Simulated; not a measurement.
# Ti3W: a trial structure relaxed, part 2 of 2

Aim: relax Ti3W from this start, Na3As type (P6_3/mmc, No. 194), and see where it ends.

DFT PBE, scalar-relativistic, plane waves, PAW. Earlier steps stand in the parts before.

## (4) Relaxing cell and atoms


input.yaml

```yaml
crystal:
  lattice:
    - [4.6598354983, 0.0, 0.0]
    - [-2.3299177491, 4.035535919, 0.0]
    - [0.0, 0.0, 7.5972423677]
  atoms:
    - { symbol: Ti, position: [0.0, 0.0, 0.25] }
    - { symbol: Ti, position: [0.0, 0.0, 0.75] }
    - { symbol: Ti, position: [0.3333333333, 0.6666666667, 0.5804398597] }
    - { symbol: Ti, position: [0.6666666667, 0.3333333333, 0.0804398597] }
    - { symbol: Ti, position: [0.3333333333, 0.6666666667, 0.9195601403] }
    - { symbol: Ti, position: [0.6666666667, 0.3333333333, 0.4195601403] }
    - { symbol: W, position: [0.3333333333, 0.6666666667, 0.25] }
    - { symbol: W, position: [0.6666666667, 0.3333333333, 0.75] }
basis:
  ecutwfc: 420
kpoints:
  mp_grid: { grid: [12, 12, 6] }
hamiltonian:
  xc: pbe
scf:
  occupations: { method: gaussian, width: 0.1 }
output:
  forces: true
  stress: true
  eigenvalues: true
relax:
  adjacent_minimum: "off"
  f_tol: 0.01
  max_steps: 80
  cell: { stress_tol: 0.05 }
```

Started as:

```
dft run input.yaml --threads 1 --pin off --max-ram 2560MiB --backend cpu --events-out ev --progress --plain --runs-dir out
```

Standard output:

```text
Warning: RAYON_NUM_THREADS=1 ignored (pool sized by the plan → 1); use --threads N
Engine: dft, aarch64-unknown-linux-gnu
Pseudopotentials: kind: paw
Pseudopotential: Ti, paw, valence charge 12, recommended cutoff 420 eV (normal), Ti.paw
Pseudopotential: W, paw, valence charge 14, recommended cutoff 420 eV (normal), W.paw
Functional definition: PBE
  parameter kappa = 0.804
  parameter beta = 0.06672455060314922
  exchange = pbe_x(kappa = kappa, mu = beta*pi^2/3)
  correlation = pbe_c(beta = beta)
Crystal: 8 atoms, lattice volume = 142.866 Å³
Basis set: ecut = 420 eV, 2779 PW (Γ), exchange–correlation on 64×64×108 points (8 copies of the dense FFT grid, shifted against one another)
Bands: 60, of which v1, the nominal top of the filled ones, is band 50 counted from 1 (49 counted from 0)
Symmetry: 24 space group operations
Space group: P63/mmc (ITA 194), of the structure as read, at distance tolerance 5.2e-5 Å
k-points: 76 of 864
Non-local potential: Ti, projectors of the file, l = 0: 3, l = 1: 2, l = 2: 3, l = 3: 1
Non-local potential: W, projectors of the file, l = 0: 3, l = 1: 2, l = 2: 2, l = 3: 1
PAW form: soft (Blöchl's): semilocal exchange-correlation on the pseudo side does not see the compensation charge
PAW one-centre angular grid: Ti, 590 points (default); XC on 64 Gauss nodes
PAW one-centre angular grid: W, 590 points (default); XC on 64 Gauss nodes
Initial density: superposition of atomic densities (neutral atoms: chi_scale 0, normalization atom), corrected by the library's trained network
Initial wavefunctions: pseudopotential atomic-orbital guess
Functional: x = pbe(κ = 0.804, μ = 0.2195149727645171), c = pbe(β = 0.06672455060314922)
SCF iter   1: F=—  HF=-35765.887888 eV  |F-HF|=—  |Δ(HF+E_count)|=         —  Δρ=8.10e-3  dr2=1.68e-1  ethr=1.77e-3  ⟨swp⟩=6.9  Hψ=18005  notcnv=0
preconditioner: auto → Kerker (q_TF=auto, 2.571 Å⁻¹)  [metal: Δε(μ)=0.004 eV  Ē_g=2.843 eV  σ=0.100 eV  W_gap=0.02  n_scr=36 (ndim 8)  ℏωp=18.6 eV  f_vac=0.000  D(μ)=11.52/eV (n_scr^D=134)]
SCF iter   2: F=—  HF=-35765.879796 eV  |F-HF|=—  |Δ(HF+E_count)|=   8.09e-3  Δρ=3.57e-3  dr2=2.64e-2  ethr=1.68e-4  ⟨swp⟩=1.7  Hψ=5430  notcnv=0
SCF iter   3: F=—  HF=-35765.877932 eV  |F-HF|=—  |Δ(HF+E_count)|=   1.86e-3  Δρ=1.02e-3  dr2=2.07e-3  ethr=2.64e-5  ⟨swp⟩=2.0  Hψ=5431  notcnv=0
SCF iter   4: F=—  HF=-35765.877681 eV  |F-HF|=—  |Δ(HF+E_count)|=   2.52e-4  Δρ=3.71e-4  dr2=3.10e-4  ethr=2.07e-6  ⟨swp⟩=2.0  Hψ=5794  notcnv=0
SCF iter   5: F=—  HF=-35765.877624 eV  |F-HF|=—  |Δ(HF+E_count)|=   5.63e-5  Δρ=9.63e-5  dr2=1.72e-5  ethr=3.10e-7  ⟨swp⟩=2.0  Hψ=5628  notcnv=0
SCF iter   6: F=—  HF=-35765.877711 eV  |F-HF|=—  |Δ(HF+E_count)|=   8.65e-5  Δρ=3.56e-5  dr2=1.56e-6  ethr=1.72e-8  ⟨swp⟩=2.0  Hψ=7201  notcnv=0
SCF iter   7: F=—  HF=-35765.877711 eV  |F-HF|=—  |Δ(HF+E_count)|=  2.69e-10  Δρ=9.72e-6  dr2=1.55e-7  ethr=1.56e-9  ⟨swp⟩=3.0  Hψ=9021  notcnv=0
SCF iter   8: F=-35765.877711 eV  HF=-35765.877711 eV  |F-HF|=1.46e-9  |Δ(HF+E_count)|=   1.12e-8  Δρ=2.13e-6  dr2=6.95e-9  ethr=1.00e-10  ⟨swp⟩=10.0  Hψ=16034  notcnv=0
SCF 1 converged in 8 iterations: F = -35765.877711 eV  dr2 = 6.95e-9
relax step   1: F+E_penalty+E_count = -35765.87771079 eV  Δ(F+E_penalty+E_count) = +0.000e0 eV  max|allowed force component| = 1.069e-1 eV/Å  Δτ_max = 0.0000 Å  P = -0.133 GPa  Ω = 142.866 Å³  (8 SCF iters, dr2 threshold 1.00e-7 eV, accepted)
Crystal: 8 atoms, lattice volume = 142.724 Å³
Initial density: handed on by an earlier stage of this run
Initial wavefunctions: those handed on with the density
iter 1 solved again at ethr=3.79e-6 eV; its pass at ethr=3.10e-3 eV (dr2=3.79e-3 eV) is discarded
SCF iter   1: F=—  HF=-35765.880570 eV  |F-HF|=—  |Δ(HF+E_count)|=         —  Δρ=1.18e-3  dr2=3.91e-3  ethr=3.79e-6  ⟨swp⟩=2.2  Hψ=17871  notcnv=0
preconditioner: auto → Kerker (q_TF=auto, 2.571 Å⁻¹)  [metal: Δε(μ)=0.011 eV  Ē_g=2.831 eV  σ=0.100 eV  W_gap=0.06  n_scr=36 (ndim 8)  ℏωp=18.6 eV  f_vac=0.000  D(μ)=11.35/eV (n_scr^D=134)]
SCF iter   2: F=—  HF=-35765.880086 eV  |F-HF|=—  |Δ(HF+E_count)|=   4.84e-4  Δρ=5.40e-4  dr2=8.66e-4  ethr=3.79e-6  ⟨swp⟩=1.5  Hψ=4626  notcnv=0
SCF iter   3: F=—  HF=-35765.879899 eV  |F-HF|=—  |Δ(HF+E_count)|=   1.88e-4  Δρ=1.13e-4  dr2=4.02e-5  ethr=8.66e-7  ⟨swp⟩=2.0  Hψ=5818  notcnv=0
SCF iter   4: F=—  HF=-35765.879953 eV  |F-HF|=—  |Δ(HF+E_count)|=   5.48e-5  Δρ=3.01e-5  dr2=2.18e-6  ethr=4.02e-8  ⟨swp⟩=2.0  Hψ=5948  notcnv=0
iter 5 did not close the SCF: its close was put off for the readings that it lacked (scf_convergence_deferred on its scf_iter line)
SCF iter   5: F=-35765.879953 eV  HF=-35765.879953 eV  |F-HF|=9.29e-8  |Δ(HF+E_count)|=   5.27e-7  Δρ=8.97e-6  dr2=1.68e-7  ethr=2.18e-9  ⟨swp⟩=2.0  Hψ=6045  notcnv=0
SCF iter   6: F=-35765.879953 eV  HF=-35765.879953 eV  |F-HF|=8.03e-9  |Δ(HF+E_count)|=   3.89e-8  Δρ=2.63e-6  dr2=1.56e-8  ethr=1.68e-10  ⟨swp⟩=3.2  Hψ=15953  notcnv=0
SCF 2 converged in 6 iterations: F = -35765.879953 eV  dr2 = 1.56e-8
relax step   2: F+E_penalty+E_count = -35765.87995277 eV  Δ(F+E_penalty+E_count) = -2.242e-3 eV  max|allowed force component| = 2.472e-2 eV/Å  Δτ_max = 0.0066 Å  P = +0.008 GPa  Ω = 142.724 Å³  energy of the carried Pulay correction = +2.347e-5 eV  (6 SCF iters, dr2 threshold 7.14e-7 eV, accepted)
Crystal: 8 atoms, lattice volume = 142.954 Å³
Basis set: ecut = 420 eV, 2803 PW (Γ), exchange–correlation on 64×64×108 points (8 copies of the dense FFT grid, shifted against one another)
iter 1 solved again at ethr=8.92e-7 eV; its pass at ethr=3.10e-3 eV (dr2=8.92e-4 eV) is discarded
SCF iter   1: F=—  HF=-35765.880167 eV  |F-HF|=—  |Δ(HF+E_count)|=         —  Δρ=5.91e-4  dr2=1.01e-3  ethr=8.92e-7  ⟨swp⟩=2.1  Hψ=19980  notcnv=0
preconditioner: auto → Kerker (q_TF=auto, 2.571 Å⁻¹)  [metal: Δε(μ)=0.003 eV  Ē_g=2.827 eV  σ=0.100 eV  W_gap=0.02  n_scr=36 (ndim 8)  ℏωp=18.6 eV  f_vac=0.000  D(μ)=11.18/eV (n_scr^D=134)]
SCF iter   2: F=—  HF=-35765.880066 eV  |F-HF|=—  |Δ(HF+E_count)|=   1.01e-4  Δρ=2.69e-4  dr2=2.10e-4  ethr=8.92e-7  ⟨swp⟩=1.2  Hψ=4619  notcnv=0
SCF iter   3: F=—  HF=-35765.880021 eV  |F-HF|=—  |Δ(HF+E_count)|=   4.49e-5  Δρ=6.92e-5  dr2=1.39e-5  ethr=2.10e-7  ⟨swp⟩=2.0  Hψ=5522  notcnv=0
SCF iter   4: F=—  HF=-35765.880081 eV  |F-HF|=—  |Δ(HF+E_count)|=   6.01e-5  Δρ=2.19e-5  dr2=1.31e-6  ethr=1.39e-8  ⟨swp⟩=2.0  Hψ=5874  notcnv=0
iter 5 did not close the SCF: its close was put off for the readings that it lacked (scf_convergence_deferred on its scf_iter line)
SCF iter   5: F=-35765.880081 eV  HF=-35765.880081 eV  |F-HF|=4.63e-8  |Δ(HF+E_count)|=   2.85e-7  Δρ=5.91e-6  dr2=8.25e-8  ethr=1.31e-9  ⟨swp⟩=2.0  Hψ=5939  notcnv=0
SCF iter   6: F=-35765.880081 eV  HF=-35765.880081 eV  |F-HF|=3.27e-9  |Δ(HF+E_count)|=   2.07e-8  Δρ=2.01e-6  dr2=6.34e-9  ethr=8.25e-11  ⟨swp⟩=2.7  Hψ=16645  notcnv=0
SCF 3 converged in 6 iterations: F = -35765.880081 eV  dr2 = 6.34e-9
relax step   3: F+E_penalty+E_count = -35765.88008090 eV  Δ(F+E_penalty+E_count) = -1.281e-4 eV  max|allowed force component| = 8.454e-3 eV/Å  Δτ_max = 0.0025 Å  P = -0.201 GPa  Ω = 142.954 Å³  energy of the carried Pulay correction = -1.455e-5 eV  (6 SCF iters, dr2 threshold 8.95e-8 eV, accepted)
[... 12 lines left out ...]
relax step   4: F+E_penalty+E_count = -35765.88025434 eV  Δ(F+E_penalty+E_count) = -1.734e-4 eV  max|allowed force component| = 9.630e-3 eV/Å  Δτ_max = 0.0000 Å  P = +0.047 GPa  Ω = 142.685 Å³  energy of the carried Pulay correction = +2.978e-5 eV  (6 SCF iters, dr2 threshold 1.03e-7 eV, accepted)
[... 11 lines left out ...]
relax step   5: F+E_penalty+E_count = -35765.88026911 eV  Δ(F+E_penalty+E_count) = -1.477e-5 eV  max|allowed force component| = 3.069e-4 eV/Å  Δτ_max = 0.0008 Å  P = +0.000 GPa  Ω = 142.733 Å³  energy of the carried Pulay correction = +2.197e-5 eV  (6 SCF iters, dr2 threshold 7.03e-9 eV, accepted)
Initial wavefunctions: pseudopotential atomic-orbital guess (no wavefunctions were taken with the density)
iter 1 solved again at ethr=2.30e-6 eV; its pass at ethr=3.10e-3 eV (dr2=2.30e-3 eV) is discarded
SCF iter   1: F=—  HF=-35765.880146 eV  |F-HF|=—  |Δ(HF+E_count)|=         —  Δρ=7.43e-5  dr2=1.68e-7  ethr=2.30e-6  ⟨swp⟩=3.1  Hψ=27346  notcnv=0
eigensolver tolerance schedule: the retry pair's looser diagonalisation over-reported the residual by 13687.90 of it (diagonalisation noise at an unbounded share of the residual, at the tolerance the schedule requests for it); recorded, not acted on — ethr = c·dr2/N_el stays at c = 1.0e-1
preconditioner: auto → Kerker (q_TF=auto, 2.571 Å⁻¹)  [metal: Δε(μ)=0.005 eV  Ē_g=2.830 eV  σ=0.100 eV  W_gap=0.03  n_scr=36 (ndim 8)  ℏωp=18.6 eV  f_vac=0.000  D(μ)=11.14/eV (n_scr^D=134)]
SCF iter   2: F=—  HF=-35765.880231 eV  |F-HF|=—  |Δ(HF+E_count)|=   8.50e-5  Δρ=3.77e-5  dr2=4.30e-8  ethr=1.68e-10  ⟨swp⟩=3.3  Hψ=9652  notcnv=0
SCF iter   3: F=—  HF=-35765.880237 eV  |F-HF|=—  |Δ(HF+E_count)|=   6.08e-6  Δρ=8.88e-7  dr2=6.78e-10  ethr=4.30e-11  ⟨swp⟩=1.0  Hψ=4560  notcnv=0
iter 4 did not close the SCF: its close was put off for the readings that it lacked (scf_convergence_deferred on its scf_iter line)
SCF iter   4: F=-35765.880237 eV  HF=-35765.880237 eV  |F-HF|=1.46e-11  |Δ(HF+E_count)|=   1.12e-9  Δρ=2.34e-7  dr2=4.54e-11  ethr=1.00e-12  ⟨swp⟩=2.1  Hψ=5562  notcnv=0
iter 5 did not close the SCF: its close was put off for the readings that it lacked (scf_convergence_deferred on its scf_iter line)
SCF iter   5: F=-35765.880237 eV  HF=-35765.880237 eV  |F-HF|=1.46e-11  |Δ(HF+E_count)|=  2.18e-11  Δρ=6.86e-8  dr2=4.04e-12  ethr=1.00e-12  ⟨swp⟩=1.0  Hψ=4560  notcnv=0
iter 6 did not close the SCF: its close was put off for the readings that it lacked (scf_convergence_deferred on its scf_iter line)
SCF iter   6: F=-35765.880237 eV  HF=-35765.880237 eV  |F-HF|=2.18e-11  |Δ(HF+E_count)|=  7.28e-12  Δρ=1.12e-8  dr2=2.31e-13  ethr=1.00e-12  ⟨swp⟩=1.0  Hψ=4560  notcnv=0
iter 7 did not close the SCF: its close was put off for the readings that it lacked (scf_convergence_deferred on its scf_iter line)
SCF iter   7: F=-35765.880237 eV  HF=-35765.880237 eV  |F-HF|=1.46e-11  |Δ(HF+E_count)|=    0.00e0  Δρ=3.13e-9  dr2=1.91e-14  ethr=1.00e-12  ⟨swp⟩=1.0  Hψ=4560  notcnv=0
SCF iter   8: F=-35765.880237 eV  HF=-35765.880237 eV  |F-HF|=7.28e-12  |Δ(HF+E_count)|=  7.28e-12  Δρ=7.98e-10  dr2=1.21e-15  ethr=1.00e-12  ⟨swp⟩=2.1  Hψ=10166  notcnv=0
SCF 6 converged in 8 iterations: F = -35765.880237 eV  dr2 = 1.21e-15
relax step   6: F+E_penalty+E_count = -35765.88023728 eV  Δ(F+E_penalty+E_count) = +3.184e-5 eV  max|allowed force component| = 3.210e-4 eV/Å  Δτ_max = 0.0000 Å  P = +0.000 GPa  Ω = 142.733 Å³  stress off target by 3.24e-3 GPa  SCF on the basis re-selected at this cell (its energy is not comparable with the rows above)  (8 SCF iters)
basis re-selected at this cell: Δ(F+E_penalty+E_count) = +3.184e-5 eV, ΔP = +0.000 GPa vs the last step (what re-selecting the basis moved, of the pressure what is left beyond the Pulay correction that the steps carried, after the strain that the cell walked since its last selection, with what the two solves' SCF thresholds leave and, on support functions, any second-order correction that the steps lacked; it is no measure of the basis error at this ecutwfc). This SCF's stress stands 3.24e-3 GPa from its target on what of the cell is left free (relax.cell.stress_tol is 5.00e-2 GPa) and its largest allowed force component is 3.21e-4 eV/Å (relax.f_tol is 1.00e-2 eV/Å): within both
SCF converged after 8 iterations
Free energy (F): -35765.880237 eV
Harris-Foulkes:  -35765.880237 eV  (|F-HF|=7.28e-12)
Internal energy: -35765.824554 eV  (E = F + TS)
E sigma→0 (E₀):  -35765.852396 eV
Entropy (-TS):   -0.055683 eV (-6.960 meV/atom)
Fermi energy:    14.366252 eV
--- Per-component energies (eV) ---
  E_band       = -1238.026579
  E_kinetic    = 2533.908706
  E_local      = -6748.686623  (includes V_loc(G=0)·N_el)
  E_nonlocal   = 54.686571
  E_hartree    = 2702.699275
  E_xc         = -1116.849381
  E_vxc        = -1207.031073  (∫ρ·V_xc dr)
  E_paw        = -23411.650516  (= ΣΔE_a)
  E_vpaw       = -1276.303309  (= ΣTr[D̂ρ^β])
  E_aug_tail   = 0.000599  (compensation charges beyond the density's cutoff)
  E_ewald      = -9779.933185
  E_smearing   = -0.055683  (= −TS)
  E_closure    = -0.000000  (closes the sum)
  Σ components = -35765.880237   (vs F -35765.880237, Δ=0.00e0)
--- Forces (eV/Å), atoms counted from 1 ---
  atom   1  Ti    -0.00000000     0.00000000     0.00000000
  atom   2  Ti     0.00000000    -0.00000000     0.00000000
  atom   3  Ti     0.00000000     0.00000000    -0.00032098
  atom   4  Ti    -0.00000000    -0.00000000    -0.00032098
  atom   5  Ti     0.00000000     0.00000000     0.00032098
  atom   6  Ti    -0.00000000    -0.00000000     0.00032098
  atom   7  W     -0.00000000    -0.00000000     0.00000000
  atom   8  W      0.00000000     0.00000000     0.00000000
  max |Σ_I F_I| component: 1.34e-17 eV/Å
--- Stress (GPa, compression-positive) ---
       -0.001050      -0.000000       0.000000
       -0.000000      -0.001050       0.000000
        0.000000       0.000000       0.003239
  P = ⅓ Tr σ = 0.0004 GPa (0.004 kbar)
--- Band table (eV; the first three rows and the last of 76) ---
  k-point 0: bands = ["-58.6866", "-58.6864", "-42.5169", "-42.5147", "-42.2052", "-42.1549", "-42.1374", "-42.0839", "-23.0881", "-23.0716", "-23.0235", "-23.0235", "-23.0178", "-23.0178", "-18.8896", "-18.8690", "-18.7572", "-18.7572", "-18.7434", "-18.7434", "-18.7199", "-18.6871", "-18.4807", "-18.4807", "-18.4798", "-18.4798", "-18.3402", "-18.3402", "-18.3129", "-18.3129", "-18.1601", "-18.1050", "7.8138", "9.9314", "11.4155", "11.7898", "12.1018", "12.1018", "12.3809", "12.3809", "12.3822", "12.3822", "12.6245", "12.6245", "13.0404", "13.3442", "13.3442", "13.4811", "13.9512", "13.9512", "15.0692", "15.0692", "15.1650", "15.2283", "15.2283", "15.5485", "15.5485", "15.9126", "15.9126", "16.5611"]
  k-point 1: bands = ["-58.6866", "-58.6865", "-42.5167", "-42.5149", "-42.2035", "-42.1646", "-42.1275", "-42.0858", "-23.0882", "-23.0739", "-23.0231", "-23.0231", "-23.0182", "-23.0182", "-18.8883", "-18.8705", "-18.7564", "-18.7564", "-18.7444", "-18.7444", "-18.6995", "-18.6682", "-18.4807", "-18.4807", "-18.4799", "-18.4799", "-18.3382", "-18.3382", "-18.3146", "-18.3146", "-18.1768", "-18.1262", "7.9054", "9.6423", "11.6147", "12.0345", "12.0804", "12.0804", "12.2210", "12.2210", "12.5350", "12.5350", "12.6391", "12.6391", "12.9855", "13.3901", "13.3901", "13.5708", "13.9196", "13.9196", "14.9042", "15.0829", "15.0829", "15.3183", "15.3183", "15.4914", "15.4914", "15.9282", "15.9282", "16.5195"]
  k-point 2: bands = ["-58.6866", "-58.6865", "-42.5163", "-42.5153", "-42.1984", "-42.1782", "-42.1133", "-42.0915", "-23.0876", "-23.0793", "-23.0221", "-23.0221", "-23.0192", "-23.0192", "-18.8846", "-18.8743", "-18.7541", "-18.7541", "-18.7472", "-18.7472", "-18.6512", "-18.6285", "-18.4806", "-18.4806", "-18.4802", "-18.4802", "-18.3329", "-18.3329", "-18.3192", "-18.3192", "-18.2111", "-18.1772", "8.1714", "9.1053", "11.9739", "12.0446", "12.0446", "12.1001", "12.1001", "12.6344", "12.6344", "12.6417", "12.6643", "12.6643", "12.7710", "13.5170", "13.5170", "13.7416", "13.8260", "13.8260", "14.4717", "15.1404", "15.1404", "15.3695", "15.3695", "15.5345", "15.5345", "15.6014", "15.9095", "15.9095"]
  k-point 75: bands = ["-58.6864", "-58.6864", "-42.5138", "-42.5138", "-42.1847", "-42.1847", "-42.1091", "-42.1091", "-23.0878", "-23.0878", "-23.0272", "-23.0272", "-23.0065", "-23.0065", "-18.8967", "-18.8967", "-18.7863", "-18.7863", "-18.7436", "-18.7436", "-18.5744", "-18.5744", "-18.5223", "-18.5223", "-18.4222", "-18.4222", "-18.3782", "-18.3782", "-18.3083", "-18.3083", "-18.2013", "-18.2013", "10.8443", "10.8443", "11.2848", "11.2848", "11.6052", "11.6052", "11.6963", "11.6963", "12.4120", "12.4120", "13.2898", "13.2898", "13.5548", "13.5548", "13.7260", "13.7260", "14.1779", "14.1779", "14.4560", "14.4560", "14.6553", "14.6553", "15.0224", "15.0224", "15.5737", "15.5737", "15.6893", "15.6893"]
--- Relaxed structure (5 steps of the walk, 5 accepted, 1 SCFs on fresh bases) ---
  F+E_penalty+E_count = -35765.88023728 eV   max|allowed force component| = 3.210e-4 eV/Å   (the final SCF, on the basis selected at the relaxed cell)
  cell:  # Å, volume = 142.7326 Å³
    - [4.665122730985802, -2.890011164468911e-11, 0.0]
    - [-2.332561365467872, 4.040114796820392, 0.0]
    - [0.0, 0.0, 7.57297379530881]
  atoms:
    - { symbol: Ti, position: [7.765559596096622e-35, 2.5626937223551197e-34, 0.25] }
    - { symbol: Ti, position: [-9.634425331813011e-35, -2.846056558775321e-34, 0.75] }
    - { symbol: Ti, position: [0.3333333333333333, 0.6666666666666666, 0.5793384495531848] }
    - { symbol: Ti, position: [0.6666666666666667, 0.3333333333333333, 0.07933844955318481] }
    - { symbol: Ti, position: [0.3333333333333333, 0.6666666666666666, 0.9206615504468152] }
    - { symbol: Ti, position: [0.6666666666666667, 0.3333333333333333, 0.4206615504468152] }
    - { symbol: W, position: [0.3333333333333333, 0.6666666666666666, 0.25] }
    - { symbol: W, position: [0.6666666666666667, 0.3333333333333333, 0.75] }
```

It took 4.1 min on 1 thread of Arm Neoverse V2, shared host; peak memory 0.75 GiB.

The steps of the relaxation:

| step | E - E(step 1) (eV/cell) | largest force component (eV/Å) | pressure (GPa) | volume (Å³) |
| --- | --- | --- | --- | --- |
| 1 | 0.0000 | 0.1069 | -0.13 | 142.87 |
| 2 | -0.0022 | 0.0247 | 0.01 | 142.72 |
| 3 | -0.0024 | 0.0085 | -0.20 | 142.95 |
| 4 | -0.0025 | 0.0096 | 0.05 | 142.69 |
| 5 | -0.0026 | 0.0003 | 0.00 | 142.73 |
| 6 | -0.0025 | 0.0003 | 0.00 | 142.73 |

Step 1 is the start. Step 6 repeats the geometry before it on a plane-wave basis chosen anew for that cell, so its energy need not be comparable with the rows above.

|  | before | after | change |
| --- | --- | --- | --- |
| a (Å) | 4.660 | 4.665 | +0.1 % |
| b (Å) | 4.660 | 4.665 | +0.1 % |
| c (Å) | 7.597 | 7.573 | -0.3 % |
| volume (Å³/atom) | 17.86 | 17.84 | -0.1 % |
| shortest distance (Å) | 2.510 | 2.494 | -0.7 % |
| space group (0.01 Å) | P6_3/mmc | P6_3/mmc | same |

The run keeps the 24 symmetry operations of the start, so it could not have lowered the symmetry.

## (5) Results

The summary covers parts 1 to 2. Changes of volume or cell count from the first structure of part 1.

Formation energies count from the elements, computed with the same settings in runs not shown here.

```
                          quantity                                                                       value
                              cell  a = 4.665 Å, b = 4.665 Å, c = 7.573 Å, α = 90.00°, β = 90.00°, γ = 120.00°
                       space group                                                          P6_3/mmc (No. 194)
                            volume                                                               17.84 Å³/atom
                   gap on the mesh                                                                none (metal)
formation energy from the elements                                                              +0.225 eV/atom
```

In words: The space group stayed P6_3/mmc, and from the first guess the volume went from 17.24 to 17.84 Å³/atom. The formation energy of +0.22 eV/atom is positive, so the elements lie lower than this structure; another structure of the compound can lie lower. The runs treat W without spin-orbit coupling.
